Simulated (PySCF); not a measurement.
# C₅H₇F₂N: runs on many settings

Aim: see how C₅H₇F₂N (`FCC1=C(F)CNC1`) answers to the choice of functional, basis, grid and SCF options.

The runs use PySCF 2.14.0, with density-fitted response routines of our own; the level of theory stands in each step. All values are computed, except where a source is named. Atoms count from 0, in the outputs and in this text.

## 1. The molecule as given

15 atoms, charge 0, multiplicity 1; geometry from: GFN2-xTB.

Bonds of the start (Å): F0–C1 1.38, C1–C2 1.49, C2–C3 1.33, C3–F4 1.34, C3–C5 1.50, C5–N6 1.46, N6–C7 1.47, C7–C2 1.51, C1–H8 1.09, C1–H9 1.10, C5–H10 1.10, C5–H11 1.09, N6–H12 1.01, C7–H13 1.10, C7–H14 1.09.

## 2. Shielding tensors: PBE0/pcSseg-1

The job: settings as JSON, then the geometry in Å.

```
{"job": {"kind": "nmr", "xc": "PBE0", "basis": "pcSseg-1"}, "charge": 0, "multiplicity": 1}
F     -2.659522    -0.085364     0.923480
C     -2.015540     0.443996    -0.174050
C     -0.553092     0.175439    -0.102780
C      0.458883     1.025075    -0.211349
F      0.383099     2.345362    -0.426356
C      1.790707     0.332723    -0.114981
N      1.450756    -1.005300     0.368904
C      0.024791    -1.208404     0.092597
H     -2.223060     1.518361    -0.183070
H     -2.463419    -0.036622    -1.052852
H      2.248142     0.254339    -1.110400
H      2.492186     0.849736     0.541434
H      1.611137    -1.054916     1.368962
H     -0.078159    -1.788045    -0.834621
H     -0.471324    -1.758392     0.893169
```

Method: GIAO PBE0/pcSseg-1 NMR shielding, non-relativistic, gas phase.

Run with:

```bash
$ OMP_NUM_THREADS=1 python probes_run.py task.json out
```

The driver reads the jobs from task.json and runs them one after another.

Log:

```text
coarse grid: 13008 points
cycle   1  E = -448.4828270907  dE =  1.202e+00  |g| = 6.252e-01  |ddm| = 3.542e+00
cycle   2  E = -448.4339160615  dE =  4.891e-02  |g| = 8.519e-01  |ddm| = 1.166e+00
cycle   3  E = -448.5501561019  dE = -1.162e-01  |g| = 7.349e-02  |ddm| = 6.962e-01
cycle   4  E = -448.5510453149  dE = -8.892e-04  |g| = 3.731e-02  |ddm| = 1.030e-01
cycle   5  E = -448.5513562456  dE = -3.109e-04  |g| = 1.097e-02  |ddm| = 4.456e-02
cycle   6  E = -448.5513791734  dE = -2.293e-05  |g| = 4.599e-03  |ddm| = 1.263e-02
cycle   7  E = -448.5513839871  dE = -4.814e-06  |g| = 5.331e-04  |ddm| = 4.190e-03
final grid: 127848 points
cycle   8  E = -448.6102447376  dE = -4.087e-05  |g| = 8.807e-03  |ddm| = 3.219e-02
cycle   9  E = -448.6102330203  dE =  1.172e-05  |g| = 1.220e-02  |ddm| = 1.744e-02
cycle  10  E = -448.6102617700  dE = -2.875e-05  |g| = 1.360e-03  |ddm| = 1.030e-02
cycle  11  E = -448.6102620833  dE = -3.133e-07  |g| = 2.813e-04  |ddm| = 1.338e-03
cycle  12  E = -448.6102620945  dE = -1.112e-08  |g| = 1.451e-04  |ddm| = 3.506e-04
cycle  13  E = -448.6102620992  dE = -4.744e-09  |g| = 3.080e-05  |ddm| = 1.495e-04
cycle  14  E = -448.6102620994  dE = -2.024e-10  |g| = 9.432e-06  |ddm| = 3.085e-05
converged SCF energy = -448.6102620994

GIAO shielding tensors (ppm)
atom      isotropic    diamagn.    paramagn.     s11        s22        s33       span
  0 F      424.379     471.502     -47.123    397.277    420.775    455.085     57.808
  1 C      109.244     236.411    -127.167     72.937     87.303    167.493     94.557
  2 C       65.589     266.493    -200.904    -25.189     81.838    140.117    165.306
  3 C       16.242     251.611    -235.369    -66.927     48.193     67.460    134.387
  4 F      309.425     474.311    -164.886    189.169    278.868    460.239    271.069
  5 C      131.637     247.709    -116.072     99.118    135.334    160.458     61.340
  6 N      229.631     321.155     -91.523    180.413    242.193    266.288     85.875
  7 C      131.806     243.098    -111.292     95.936    135.109    164.373     68.436
  8 H       26.013      27.634      -1.621     21.354     27.022     29.662      8.308
  9 H       26.615      27.069      -0.454     22.476     26.807     30.562      8.087
 10 H       27.668      28.377      -0.709     23.179     26.403     33.421     10.243
 11 H       28.069      28.936      -0.866     24.531     26.433     33.244      8.713
 12 H       30.617      33.049      -2.432     21.927     29.302     40.621     18.694
 13 H       27.675      28.963      -1.288     22.793     26.987     33.245     10.452
 14 H       27.666      29.765      -2.099     23.421     27.229     32.347      8.926
```

Run time: 21 s. Hardware: 1 thread of Arm Neoverse V1, shared host; peak memory 0.76 GiB.

Shifts follow as δ = σ(reference) − σ, with reference shieldings (ppm) from runs at the same level and on the same kind of geometry: 1H TMS 31.72, 13C TMS 186.9, 19F CFCl3 170.9, 15N NH3 267.7. The references are single molecules in the gas phase, so shifts against H2O, NH3, PH3, H3PO4 or CFCl3 are not on the usual liquid scales and can be off by tens of ppm. Atoms listed in one row are averaged.

```csv
atoms,environment,σ (ppm),δ (ppm),δ scaled to CDCl3
C3,fully substituted alkene carbon,16.2,170.7,164.7
C2,fully substituted alkene carbon,65.6,121.3,116.5
C1,allylic sp3 CH2 bonded to F,109.2,77.7,73.9
C5,allylic sp3 CH2 bonded to N,131.6,55.3,52.0
C7,allylic sp3 CH2 bonded to N,131.8,55.1,51.9
"H8, H9",hydrogen on an allylic sp3 CH2 bonded to F,26.31,5.40,5.20
"H13, H14",hydrogen on an allylic sp3 CH2 bonded to N,27.67,4.05,3.92
"H10, H11",hydrogen on an allylic sp3 CH2 bonded to N,27.87,3.85,3.73
H12,hydrogen on an amine nitrogen,30.62,1.10,–
F4,vinylic fluorine,309.4,-138.5,–
F0,fluorine on an sp3 carbon,424.4,-253.4,–
N6,amine nitrogen,229.6,38.1,–
```

The scaled column applies a straight-line fit of computed shieldings to shifts measured in CDCl3, and one for carbons that bear F (root-mean-square error 0.16 ppm for H, 1.9 ppm for C).

Charges from the same density, by scheme (e):

```csv
atoms,Mulliken,IAO,Hirshfeld,ESP fit
F0,-0.34,-0.33,-0.13,-0.20
C1,0.32,0.03,0.02,-0.15
C2,-0.54,-0.10,-0.05,-0.04
C3,0.27,0.27,0.08,0.15
F4,-0.26,-0.26,-0.08,-0.18
C5,0.01,-0.18,-0.03,0.11
N6,-0.51,-0.42,-0.17,-0.79
C7,0.11,-0.15,-0.03,0.18
```

Mayer bond orders: F0–C1 0.89, C1–C2 1.05, C2–C3 1.75, C3–F4 0.97, C3–C5 1.03, C5–N6 1.00, N6–C7 0.98, C7–C2 0.99.

Ring of atoms C2, C3, C5, N6, C7: NICS(0) -4.7, NICS(1) -2.4, NICS(1)zz -2.1 ppm (means of both faces).

## 3. Excited states and response: PBE0/def2-SVPD

Settings changed since step 2:

```diff
@@ -1,2 +1,2 @@
-{"job": {"kind": "nmr", "xc": "PBE0", "basis": "pcSseg-1"}, "charge": 0, "multiplicity": 1}
+{"job": {"kind": "uv", "xc": "PBE0", "basis": "def2-SVPD", "nstates": 6, "ntriplets": 2}, "charge": 0, "multiplicity": 1}
 F     -2.659522    -0.085364     0.923480
```

Level: TDDFT PBE0/def2-SVPD, vertical, gas phase, core orbitals frozen in the response.

Log:

```text
coarse grid: 13008 points
cycle   1  E = -448.2350337483  dE =  1.131e+00  |g| = 5.729e-01  |ddm| = 6.422e+00
cycle   2  E = -448.1852338591  dE =  4.980e-02  |g| = 7.962e-01  |ddm| = 2.654e+00
cycle   3  E = -448.2964291404  dE = -1.112e-01  |g| = 7.332e-02  |ddm| = 1.414e+00
cycle   4  E = -448.2973421474  dE = -9.130e-04  |g| = 3.536e-02  |ddm| = 2.170e-01
cycle   5  E = -448.2976211473  dE = -2.790e-04  |g| = 1.023e-02  |ddm| = 8.927e-02
cycle   6  E = -448.2976407554  dE = -1.961e-05  |g| = 4.656e-03  |ddm| = 2.250e-02
cycle   7  E = -448.2976457958  dE = -5.040e-06  |g| = 4.292e-04  |ddm| = 9.117e-03
final grid: 127848 points
cycle   8  E = -448.3565802158  dE = -3.709e-05  |g| = 8.825e-03  |ddm| = 1.607e-01
cycle   9  E = -448.3565665929  dE =  1.362e-05  |g| = 1.240e-02  |ddm| = 4.160e-02
cycle  10  E = -448.3565975110  dE = -3.092e-05  |g| = 1.299e-03  |ddm| = 2.028e-02
cycle  11  E = -448.3565978333  dE = -3.224e-07  |g| = 2.483e-04  |ddm| = 2.109e-03
cycle  12  E = -448.3565978424  dE = -9.030e-09  |g| = 1.375e-04  |ddm| = 7.304e-04
cycle  13  E = -448.3565978468  dE = -4.453e-09  |g| = 2.901e-05  |ddm| = 2.836e-04
cycle  14  E = -448.3565978470  dE = -1.922e-10  |g| = 8.215e-06  |ddm| = 1.026e-04
converged SCF energy = -448.3565978470

Static polarisability (au): isotropic 66.496, principal 52.825 66.033 80.629

Singlet excitations
state   eV       nm        f      main configurations
  1   5.7138    217.0   0.01366   H->L 0.91
  2   6.2279    199.1   0.00176   H->L+1 0.75, H->L+2 0.22
  3   6.6191    187.3   0.00587   H->L+2 0.48, H-1->L+1 0.29, H->L+1 0.17
  4   6.8061    182.2   0.11241   H-1->L 0.40, H-1->L+1 0.30, H->L+2 0.16
  5   6.8970    179.8   0.13832   H-1->L 0.38, H-1->L+1 0.37, H->L+2 0.10
  6   7.1005    174.6   0.01439   H-1->L+2 0.93

Triplet excitations (Tamm-Dancoff, eV): 4.3114 5.5643
```

It took 36 s on 1 thread of Arm Neoverse V1, shared host; peak memory 0.86 GiB.

The orbitals next to the gap, with their largest atomic shares:

```csv
orbital,eV,atoms
HOMO−3,-9.96,"F0 37 %, C1 17 %, C2 15 %"
HOMO−2,-9.88,"F0 38 %, C1 19 %, H8 10 %"
HOMO−1,-7.40,"C2 29 %, C3 24 %, N6 16 %"
HOMO,-6.93,"N6 48 %, C7 10 %, C5 9 %"
LUMO,0.06,"C3 29 %, C2 23 %, C1 11 %"
LUMO+1,0.59,"C3 18 %, C5 13 %, C1 9 %"
LUMO+2,0.94,"H12 17 %, F4 12 %, N6 8 %"
```

With each of the 6 states as a Gaussian band of 0.4 eV half-width at 1/e, the curve within the window shown has maxima at 216 nm (ε 570), 181 nm (ε 11,000) L/(mol cm). Beyond the last state computed it falls off for lack of states. The curve at chosen wavelengths:

| nm | ε (L/mol/cm) |
| --- | --- |
| 168 | 1986 |
| 171 | 4031 |
| 174 | 6660 |
| 177 | 9108 |
| 180 | 10481 |
| 183 | 10305 |
| 186 | 8787 |
| 189 | 6593 |
| 192 | 4421 |
| 195 | 2705 |
| 198 | 1563 |
| 201 | 917 |
| 204 | 617 |
| 206 | 538 |
| 209 | 517 |
| 212 | 544 |
| 215 | 570 |
| 218 | 569 |
| 221 | 533 |
| 224 | 469 |
| 227 | 387 |
| 230 | 302 |
| 233 | 223 |
| 236 | 156 |
| 239 | 105 |
| 242 | 67 |

Further results of this job:

```csv
property,computed
dipole moment (D),0.84
polarisability (Å³),9.85
HOMO–LUMO gap (eV),6.99
−ε(HOMO) (eV),6.93
```

## 4. Shielding tensors: PBE0/pcSseg-1

Settings changed since step 3:

```diff
@@ -1,2 +1,2 @@
-{"job": {"kind": "uv", "xc": "PBE0", "basis": "def2-SVPD", "nstates": 6, "ntriplets": 2}, "charge": 0, "multiplicity": 1}
+{"job": {"kind": "nmr", "xc": "PBE0", "basis": "pcSseg-1", "pop": false}, "charge": 0, "multiplicity": 1}
 F     -2.659522    -0.085364     0.923480
```

Method: GIAO PBE0/pcSseg-1 NMR shielding, non-relativistic, gas phase.

Log:

```text
coarse grid: 13008 points
cycle   1  E = -448.4828270907  dE =  1.202e+00  |g| = 6.252e-01  |ddm| = 3.542e+00
cycle   2  E = -448.4339160615  dE =  4.891e-02  |g| = 8.519e-01  |ddm| = 1.166e+00
cycle   3  E = -448.5501561019  dE = -1.162e-01  |g| = 7.349e-02  |ddm| = 6.962e-01
cycle   4  E = -448.5510453149  dE = -8.892e-04  |g| = 3.731e-02  |ddm| = 1.030e-01
cycle   5  E = -448.5513562456  dE = -3.109e-04  |g| = 1.097e-02  |ddm| = 4.456e-02
cycle   6  E = -448.5513791734  dE = -2.293e-05  |g| = 4.599e-03  |ddm| = 1.263e-02
cycle   7  E = -448.5513839871  dE = -4.814e-06  |g| = 5.331e-04  |ddm| = 4.190e-03
final grid: 127848 points
cycle   8  E = -448.6102447376  dE = -4.087e-05  |g| = 8.807e-03  |ddm| = 3.219e-02
cycle   9  E = -448.6102330203  dE =  1.172e-05  |g| = 1.220e-02  |ddm| = 1.744e-02
cycle  10  E = -448.6102617700  dE = -2.875e-05  |g| = 1.360e-03  |ddm| = 1.030e-02
cycle  11  E = -448.6102620833  dE = -3.133e-07  |g| = 2.813e-04  |ddm| = 1.338e-03
cycle  12  E = -448.6102620945  dE = -1.112e-08  |g| = 1.451e-04  |ddm| = 3.506e-04
cycle  13  E = -448.6102620992  dE = -4.744e-09  |g| = 3.080e-05  |ddm| = 1.495e-04
cycle  14  E = -448.6102620994  dE = -2.024e-10  |g| = 9.432e-06  |ddm| = 3.085e-05
converged SCF energy = -448.6102620994

GIAO shielding tensors (ppm)
atom      isotropic    diamagn.    paramagn.     s11        s22        s33       span
  0 F      424.379     471.502     -47.123    397.277    420.775    455.085     57.808
  1 C      109.244     236.411    -127.167     72.937     87.303    167.493     94.557
  2 C       65.589     266.493    -200.904    -25.189     81.838    140.117    165.306
  3 C       16.242     251.611    -235.369    -66.927     48.193     67.460    134.387
  4 F      309.425     474.311    -164.886    189.169    278.868    460.239    271.069
  5 C      131.637     247.709    -116.072     99.118    135.334    160.458     61.340
  6 N      229.631     321.155     -91.523    180.413    242.193    266.288     85.875
  7 C      131.806     243.098    -111.292     95.936    135.109    164.373     68.436
  8 H       26.013      27.634      -1.621     21.354     27.022     29.662      8.308
  9 H       26.615      27.069      -0.454     22.476     26.807     30.562      8.087
 10 H       27.668      28.377      -0.709     23.179     26.403     33.421     10.243
 11 H       28.069      28.936      -0.866     24.531     26.433     33.244      8.713
 12 H       30.617      33.049      -2.432     21.927     29.302     40.621     18.694
 13 H       27.675      28.963      -1.288     22.793     26.987     33.245     10.452
 14 H       27.666      29.765      -2.099     23.421     27.229     32.347      8.926
```

It took 19 s on 1 thread of Arm Neoverse V1, shared host; peak memory 0.78 GiB.

In short: δ C3 170.7, C2 121.3, C1 77.7, C5 55.3, H8 5.40, H13 4.05 ppm (means over like atoms).

[end of part 1 of 2]
